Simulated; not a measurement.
# An O vacancy in alpha-quartz SiO2, 71 atoms, charge 0, part 2 of 2

PAW. Earlier steps stand in the parts before.

## (5) HSE06 on the same atoms

File in.yaml:

```yaml
crystal:
  lattice:
    - [9.901639, 0.000000, 0.000000]
    - [-4.950819, 8.575071, 0.000000]
    - [0.000000, 0.000000, 10.885880]
  atoms:
    - { symbol: Si, position: [0.230813, 0.997181, 0.166130] }
    - { symbol: Si, position: [0.255666, 0.012615, 0.652946] }
    - { symbol: Si, position: [0.226349, 0.500782, 0.161940] }
    - { symbol: Si, position: [0.229928, 0.479652, 0.673685] }
    - { symbol: Si, position: [0.735607, 0.995045, 0.165750] }
    - { symbol: Si, position: [0.732744, 0.998839, 0.669009] }
    - { symbol: Si, position: [0.722943, 0.491878, 0.180818] }
    - { symbol: Si, position: [0.743408, 0.515577, 0.664346] }
    - { symbol: Si, position: [0.993922, 0.239467, 0.333065] }
    - { symbol: Si, position: [0.991485, 0.230005, 0.840339] }
    - { symbol: Si, position: [0.998432, 0.736151, 0.334899] }
    - { symbol: Si, position: [0.014291, 0.760174, 0.824121] }
    - { symbol: Si, position: [0.480714, 0.219336, 0.350698] }
    - { symbol: Si, position: [0.508699, 0.252142, 0.835807] }
    - { symbol: Si, position: [0.499528, 0.732672, 0.328279] }
    - { symbol: Si, position: [0.498577, 0.732995, 0.835284] }
    - { symbol: Si, position: [0.258027, 0.261047, 0.002022] }
    - { symbol: Si, position: [0.305966, 0.327320, 0.456481] }
    - { symbol: Si, position: [0.267118, 0.770980, 0.995105] }
    - { symbol: Si, position: [0.262995, 0.746285, 0.498165] }
    - { symbol: Si, position: [0.758528, 0.260234, 0.006802] }
    - { symbol: Si, position: [0.755599, 0.260914, 0.504054] }
    - { symbol: Si, position: [0.762776, 0.756837, 0.001832] }
    - { symbol: Si, position: [0.766160, 0.772224, 0.495882] }
    - { symbol: O, position: [0.200966, 0.131747, 0.110541] }
    - { symbol: O, position: [0.373962, 0.205432, 0.482107] }
    - { symbol: O, position: [0.198563, 0.632604, 0.097491] }
    - { symbol: O, position: [0.203616, 0.594513, 0.584457] }
    - { symbol: O, position: [0.697194, 0.120553, 0.105452] }
    - { symbol: O, position: [0.707008, 0.136876, 0.615845] }
    - { symbol: O, position: [0.701146, 0.624232, 0.109174] }
    - { symbol: O, position: [0.703232, 0.639641, 0.601844] }
    - { symbol: O, position: [0.360948, 0.066348, 0.273230] }
    - { symbol: O, position: [0.388189, 0.101935, 0.756664] }
    - { symbol: O, position: [0.359935, 0.574732, 0.267936] }
    - { symbol: O, position: [0.358795, 0.572077, 0.779490] }
    - { symbol: O, position: [0.865916, 0.074286, 0.273263] }
    - { symbol: O, position: [0.859848, 0.067435, 0.779596] }
    - { symbol: O, position: [0.859705, 0.572079, 0.283244] }
    - { symbol: O, position: [0.896639, 0.603697, 0.749764] }
    - { symbol: O, position: [0.421000, 0.290718, 0.944114] }
    - { symbol: O, position: [0.428691, 0.790351, 0.436739] }
    - { symbol: O, position: [0.431806, 0.798493, 0.942095] }
    - { symbol: O, position: [0.915530, 0.293769, 0.438493] }
    - { symbol: O, position: [0.922378, 0.290581, 0.949067] }
    - { symbol: O, position: [0.931474, 0.802736, 0.441087] }
    - { symbol: O, position: [0.923622, 0.788057, 0.936993] }
    - { symbol: O, position: [0.130172, 0.218395, 0.397169] }
    - { symbol: O, position: [0.126333, 0.200186, 0.895366] }
    - { symbol: O, position: [0.132996, 0.708320, 0.393169] }
    - { symbol: O, position: [0.147382, 0.728166, 0.880726] }
    - { symbol: O, position: [0.617855, 0.190869, 0.402318] }
    - { symbol: O, position: [0.633614, 0.211724, 0.895974] }
    - { symbol: O, position: [0.637171, 0.708913, 0.386176] }
    - { symbol: O, position: [0.629705, 0.701546, 0.896025] }
    - { symbol: O, position: [0.064878, 0.371565, 0.225610] }
    - { symbol: O, position: [0.062725, 0.364620, 0.736125] }
    - { symbol: O, position: [0.068154, 0.859975, 0.222450] }
    - { symbol: O, position: [0.090712, 0.908400, 0.728827] }
    - { symbol: O, position: [0.563850, 0.365773, 0.251929] }
    - { symbol: O, position: [0.594255, 0.401294, 0.746482] }
    - { symbol: O, position: [0.571417, 0.862205, 0.221485] }
    - { symbol: O, position: [0.571335, 0.859442, 0.724672] }
    - { symbol: O, position: [0.284421, 0.423569, 0.058532] }
    - { symbol: O, position: [0.285013, 0.374411, 0.596827] }
    - { symbol: O, position: [0.293776, 0.930580, 0.057778] }
    - { symbol: O, position: [0.294965, 0.894580, 0.580082] }
    - { symbol: O, position: [0.779313, 0.413169, 0.076740] }
    - { symbol: O, position: [0.778394, 0.423243, 0.557835] }
    - { symbol: O, position: [0.797769, 0.920798, 0.062764] }
    - { symbol: O, position: [0.792013, 0.932997, 0.556579] }
  symmetry: { detect: false }
kpoints:
  mp_grid: { grid: [1, 1, 1], shift: [0.25, 0.25, 0.25] }
hamiltonian:
  xc: hse06
scf:
  occupations: { method: fermi_dirac, width: 0.01 }
output:
  forces: true
  eigenvalues: true
  populations: true
  eigenstates: { kpoints: [[0.25, 0.25, 0.25]], e_range: [-6.0, 6.0], localisation: true }
```

Run with:

```bash
dft run in.yaml --threads 8 --pin off --max-ram 118750MiB --runs-dir r --events-out ev --progress --plain --backend cuda --devices 0, --max-vram 170GiB
```

The log of this run was not kept. Its report gave:

```tsv
item	value
plane waves	18049
k points	1
bands	260
electrons	378
SCF iterations	21
outer exchange loops	2
free energy (eV)	-42011.0198
E at zero smearing (eV)	-42011.0198
Fermi energy (eV)	5.522
largest force (eV/Å)	0.609 on atom 2
```

It took 11 s on 1 × NVIDIA GB200 with 8 threads of Arm Neoverse-V2, shared host; peak host memory 3 GiB.

Spacing of the frontier levels at the single k point (¼, ¼, ¼): 1.51 eV (4.766 to 6.278 eV).

Frontier states and how far they spread:

```tsv
level (eV)	spin	filling	atoms sharing it	main element	its share	largest atom
0.00	both	2.00	5.4	Si	0.60	Si18 (0.36)
1.51	both	0.00	5.1	Si	0.60	Si2 (0.37)
```

## (6) What came out

What follows sums up all 2 parts.

```
                   level         time  top filled to lowest empty (eV)
      PBEsol, relaxation  4.5 s (GPU)                             5.93
                   HSE06   11 s (GPU)                             7.55
HSE06, at the band's top   11 s (GPU)                             1.51
```

| quantity | value |
| --- | --- |
| relaxation | 7 recorded steps, 2.41 eV gained |
| largest shift | 0.58 Å (O52) |
| barrier forwards, backwards | 4.02, 4.01 eV |
| jump | O by 2.33 Å |
| band iterations | 46 |
| top less start by HSE06 | 4.75 eV |

**In words.** Relaxation gains 2.41 eV, with shifts up to 0.58 Å (O52). The PBEsol barrier is 4.02 eV forwards and 4.01 eV back, about 155 times kT at 300 K. The cell's size and k points aren't converged for it. The program's check left the order of the top open. On the same two geometries HSE06 gives 4.75 eV. At the same k points, PBEsol gives a spacing 1.61 eV smaller than the 7.55 eV of HSE06. In a defect cell this spacing can involve defect levels, so it need not be the gap.
